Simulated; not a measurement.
**P (Pm-3m): the volume at zero pressure**

Where does the pressure of P (Pm-3m) vanish? Whether the element takes this structure at low temperature is a separate question.

Method: DFT PBE, scalar-relativistic, plane waves, PAW.

The runs add the D3(BJ) dispersion term to the functional named.

### 1 The starting structure

Symmetry: Pm-3m, No. 221, cubic system. Conventional cell: a = 2.559 Å, b = 2.559 Å, c = 2.559 Å, α = 90.00°, β = 90.00°, γ = 90.00°. Around P (site symmetry m-3m) lie 6 P at 2.56 Å.

Coordinates:

```
P
1.0
     2.55857    0.00000    0.00000
     0.00000    2.55857    0.00000
     0.00000    0.00000    2.55857
P
1
Cartesian
  0.0000 0.0000 0.0000
```

### 2 First run, at the start cell

input.yaml reads:

```yaml
crystal:
  lattice:
    - [2.5585688, 0.0, 0.0]
    - [0.0, 2.5585688, 0.0]
    - [0.0, 0.0, 2.5585688]
  atoms:
    - { symbol: P, position: [0.0, 0.0, 0.0] }
basis:
  ecutwfc: 420
  ecutrho_ratio: 4
kpoints:
  mp_grid: { grid: [18, 18, 18] }
hamiltonian:
  xc: pbe
  dispersion: d3bj
scf:
  occupations: { method: gaussian, width: 0.05 }
output:
  forces: true
  stress: true
  eigenvalues: true
```

Run with:

```bash
dft run input.yaml --threads 1 --pin off --max-ram 2560MiB --backend cpu --events-out ev --progress --plain --runs-dir out
```

What it wrote, shortened:

```text
Warning: RAYON_NUM_THREADS=1 ignored (pool sized by the plan → 1); use --threads N
[...]
Pseudopotentials: kind: paw
Pseudopotential: P, paw, valence charge 5, recommended cutoff 420 eV (normal), P.paw
Functional definition: PBE
[...]
Crystal: 1 atoms, lattice volume = 16.749 Å³
Basis set: ecut = 420 eV, 341 PW (Γ), exchange–correlation on 36×36×36 points (8 copies of the dense FFT grid, shifted against one another)
Bands: 7, of which v1, the nominal top of the filled ones, is band 3 counted from 1 (2 counted from 0)
Symmetry: 48 space group operations
Space group: Pm-3m (ITA 221), of the structure as read, at distance tolerance 2.6e-5 Å
k-points: 220 of 5832
[...]
SCF iter   1: F=—  HF=-755.915274 eV  |F-HF|=—  |Δ(HF+E_count)|=         —  Δρ=1.84e-3  dr2=6.37e-4  ethr=1.77e-3  ⟨swp⟩=6.3  Hψ=14762  notcnv=0
[...]
SCF iter   6: F=-755.915327 eV  HF=-755.915327 eV  |F-HF|=1.36e-12  |Δ(HF+E_count)|=  6.93e-12  Δρ=9.41e-8  dr2=1.80e-12  ethr=2.26e-12  ⟨swp⟩=3.1  Hψ=7872  notcnv=0
[...]
SCF converged after 6 iterations
Free energy (F): -755.915327 eV
[...]
E sigma→0 (E₀):  -755.914803 eV
Entropy (-TS):   -0.001049 eV (-1.049 meV/atom)
Fermi energy:    8.864888 eV
[...]
--- Forces (eV/Å), atoms counted from 1 ---
  atom   1  P     -0.00000000    -0.00000000    -0.00000000
[...]
--- Stress (GPa, compression-positive) ---
      -14.282994       0.000000       0.000000
        0.000000     -14.282994       0.000000
        0.000000       0.000000     -14.282994
  P = ⅓ Tr σ = -14.2830 GPa (-142.830 kbar)
--- Band table (eV; the first three rows and the last of 220) ---
  k-point 0: bands = ["-6.1973", "13.2515", "13.2515", "13.2515", "15.8672", "15.8672", "21.6367"]
[...]
```

It took 1.1 s on 1 thread of Intel Xeon 6975P-C (Granite Rapids), shared host; peak memory 0.37 GiB.

In short: volume 16.749 Å³/atom, pressure -14.28 GPa, a metal on this mesh.

### 3 Volume adjusted, run 2

input.yaml, as its differences from that of step 2:

```diff
@@ -2,5 +2,5 @@
   lattice:
-    - [2.5585688, 0.0, 0.0]
-    - [0.0, 2.5585688, 0.0]
-    - [0.0, 0.0, 2.5585688]
+    - [2.474636628, 0.0, 0.0]
+    - [0.0, 2.474636628, 0.0]
+    - [0.0, 0.0, 2.474636628]
   atoms:
```

Run with:

```bash
dft run input.yaml --threads 1 --pin off --max-ram 2560MiB --backend cpu --events-out ev --progress --plain --runs-dir out
```

What it wrote, shortened:

```text
Warning: RAYON_NUM_THREADS=1 ignored (pool sized by the plan → 1); use --threads N
[...]
[... 3 set-up lines as earlier in the session ...]
[...]
Crystal: 1 atoms, lattice volume = 15.154 Å³
Basis set: ecut = 420 eV, 305 PW (Γ), exchange–correlation on 36×36×36 points (8 copies of the dense FFT grid, shifted against one another)
Bands: 7, of which v1, the nominal top of the filled ones, is band 3 counted from 1 (2 counted from 0)
[... 1 set-up line as earlier in the session ...]
Space group: Pm-3m (ITA 221), of the structure as read, at distance tolerance 2.5e-5 Å
k-points: 220 of 5832
[...]
SCF iter   1: F=—  HF=-756.035601 eV  |F-HF|=—  |Δ(HF+E_count)|=         —  Δρ=1.85e-3  dr2=4.01e-4  ethr=1.77e-3  ⟨swp⟩=6.3  Hψ=14708  notcnv=0
[...]
SCF iter   6: F=-756.035657 eV  HF=-756.035657 eV  |F-HF|=6.82e-13  |Δ(HF+E_count)|=  1.69e-10  Δρ=7.68e-8  dr2=5.97e-13  ethr=1.66e-11  ⟨swp⟩=3.1  Hψ=7768  notcnv=0
[...]
SCF converged after 6 iterations
Free energy (F): -756.035657 eV
[...]
E sigma→0 (E₀):  -756.035313 eV
Entropy (-TS):   -0.000689 eV (-0.689 meV/atom)
Fermi energy:    10.339043 eV
[...]
--- Forces (eV/Å), atoms counted from 1 ---
  atom   1  P      0.00000000    -0.00000000    -0.00000000
[...]
--- Stress (GPa, compression-positive) ---
       -8.502347      -0.000000       0.000000
        0.000000      -8.502347       0.000000
        0.000000       0.000000      -8.502347
  P = ⅓ Tr σ = -8.5023 GPa (-85.023 kbar)
--- Band table (eV; the first three rows and the last of 220) ---
  k-point 0: bands = ["-5.6933", "15.2099", "15.2099", "15.2099", "17.1877", "17.1877", "24.2102"]
[...]
```

Run time: 1.2 s. Hardware: 1 thread of Intel Xeon 6975P-C (Granite Rapids), shared host; peak memory 0.37 GiB.

This gives: volume 15.154 Å³/atom, pressure -8.50 GPa, no gap.

### 4 Next volume, run 3

input.yaml, as its differences from that of step 3:

```diff
@@ -2,5 +2,5 @@
   lattice:
-    - [2.474636628, 0.0, 0.0]
-    - [0.0, 2.474636628, 0.0]
-    - [0.0, 0.0, 2.474636628]
+    - [2.3975199283, 0.0, 0.0]
+    - [0.0, 2.3975199283, 0.0]
+    - [0.0, 0.0, 2.3975199283]
   atoms:
```

Run with:

```bash
dft run input.yaml --threads 1 --pin off --max-ram 2560MiB --backend cpu --events-out ev --progress --plain --runs-dir out
```

What it wrote, shortened:

```text
Warning: RAYON_NUM_THREADS=1 ignored (pool sized by the plan → 1); use --threads N
[...]
[... 3 set-up lines as earlier in the session ...]
[...]
Crystal: 1 atoms, lattice volume = 13.781 Å³
Basis set: ecut = 420 eV, 257 PW (Γ), exchange–correlation on 36×36×36 points (8 copies of the dense FFT grid, shifted against one another)
Bands: 7, of which v1, the nominal top of the filled ones, is band 3 counted from 1 (2 counted from 0)
[... 1 set-up line as earlier in the session ...]
Space group: Pm-3m (ITA 221), of the structure as read, at distance tolerance 2.4e-5 Å
k-points: 220 of 5832
[...]
SCF iter   1: F=—  HF=-756.068024 eV  |F-HF|=—  |Δ(HF+E_count)|=         —  Δρ=2.61e-3  dr2=5.92e-4  ethr=1.77e-3  ⟨swp⟩=6.2  Hψ=14492  notcnv=0
[...]
SCF iter   6: F=-756.068024 eV  HF=-756.068024 eV  |F-HF|=1.07e-11  |Δ(HF+E_count)|=  2.19e-10  Δρ=3.38e-7  dr2=1.86e-11  ethr=8.32e-12  ⟨swp⟩=2.9  Hψ=7027  notcnv=0
[...]
SCF converged after 6 iterations
Free energy (F): -756.068024 eV
[...]
E sigma→0 (E₀):  -756.067780 eV
Entropy (-TS):   -0.000489 eV (-0.489 meV/atom)
Fermi energy:    11.786499 eV
[...]
--- Forces (eV/Å), atoms counted from 1 ---
  atom   1  P      0.00000000    -0.00000000     0.00000000
[...]
--- Stress (GPa, compression-positive) ---
        1.632716      -0.000000       0.000000
        0.000000       1.632716       0.000000
        0.000000       0.000000       1.632716
  P = ⅓ Tr σ = 1.6327 GPa (16.327 kbar)
--- Band table (eV; the first three rows and the last of 220) ---
  k-point 0: bands = ["-5.1759", "17.2259", "17.2259", "17.2259", "18.5417", "18.5417", "26.8458"]
[...]
```

It took 1.4 s on 1 thread of Intel Xeon 6975P-C (Granite Rapids), shared host; peak memory 0.36 GiB.

This gives: volume 13.781 Å³/atom, pressure 1.63 GPa, no gap.

### 5 Next volume, run 4

input.yaml, as its differences from that of step 4:

```diff
@@ -2,5 +2,5 @@
   lattice:
-    - [2.3975199283, 0.0, 0.0]
-    - [0.0, 2.3975199283, 0.0]
-    - [0.0, 0.0, 2.3975199283]
+    - [2.4077816701, 0.0, 0.0]
+    - [0.0, 2.4077816701, 0.0]
+    - [0.0, 0.0, 2.4077816701]
   atoms:
```

Run with:

```bash
dft run input.yaml --threads 1 --pin off --max-ram 2560MiB --backend cpu --events-out ev --progress --plain --runs-dir out
```

What it wrote, shortened:

```text
Warning: RAYON_NUM_THREADS=1 ignored (pool sized by the plan → 1); use --threads N
[...]
[... 3 set-up lines as earlier in the session ...]
[...]
Crystal: 1 atoms, lattice volume = 13.959 Å³
Basis set: ecut = 420 eV, 257 PW (Γ), exchange–correlation on 36×36×36 points (8 copies of the dense FFT grid, shifted against one another)
Bands: 7, of which v1, the nominal top of the filled ones, is band 3 counted from 1 (2 counted from 0)
[... 2 set-up lines as earlier in the session ...]
k-points: 220 of 5832
[...]
SCF iter   1: F=—  HF=-756.068869 eV  |F-HF|=—  |Δ(HF+E_count)|=         —  Δρ=2.47e-3  dr2=5.43e-4  ethr=1.77e-3  ⟨swp⟩=6.3  Hψ=14504  notcnv=0
[...]
SCF iter   6: F=-756.068879 eV  HF=-756.068879 eV  |F-HF|=1.13e-11  |Δ(HF+E_count)|=  1.36e-10  Δρ=3.40e-7  dr2=1.87e-11  ethr=1.27e-11  ⟨swp⟩=3.0  Hψ=7292  notcnv=0
[...]
SCF converged after 6 iterations
Free energy (F): -756.068879 eV
[...]
E sigma→0 (E₀):  -756.068639 eV
Entropy (-TS):   -0.000480 eV (-0.480 meV/atom)
Fermi energy:    11.582970 eV
[...]
--- Forces (eV/Å), atoms counted from 1 ---
  atom   1  P     -0.00000000    -0.00000000    -0.00000000
[...]
--- Stress (GPa, compression-positive) ---
       -0.078166       0.000000       0.000000
        0.000000      -0.078166       0.000000
        0.000000       0.000000      -0.078166
  P = ⅓ Tr σ = -0.0782 GPa (-0.782 kbar)
--- Band table (eV; the first three rows and the last of 220) ---
  k-point 0: bands = ["-5.2481", "16.9446", "16.9446", "16.9446", "18.3531", "18.3531", "26.4790"]
[...]
```

Wall time 1.5 s (1 thread of Intel Xeon 6975P-C (Granite Rapids), shared host); peak memory 0.36 GiB.

In short: volume 13.959 Å³/atom, pressure -0.08 GPa, metallic.

### 6 The runs together

```csv
run,functional,volume (Å³/atom),pressure (GPa),energy from the first of its functional (meV/atom),k mesh
1,PBE,16.749,-14.28,0.0,18×18×18
2,PBE,15.154,-8.50,-120.5,18×18×18
3,PBE,13.781,1.63,-153.0,18×18×18
4,PBE,13.959,-0.08,-153.8,18×18×18
```

### 7 Results

```
         quantity                                                                      value
           volume                                                             13.959 Å³/atom
         pressure                                                                  -0.08 GPa
conventional cell  a = 2.408 Å, b = 2.408 Å, c = 2.408 Å, α = 90.00°, β = 90.00°, γ = 90.00°
  gap on the mesh                                                               none (metal)
```

In words: The volume went from 16.75 to 13.96 Å³/atom (-16.7 %), where 0.08 GPa is left.
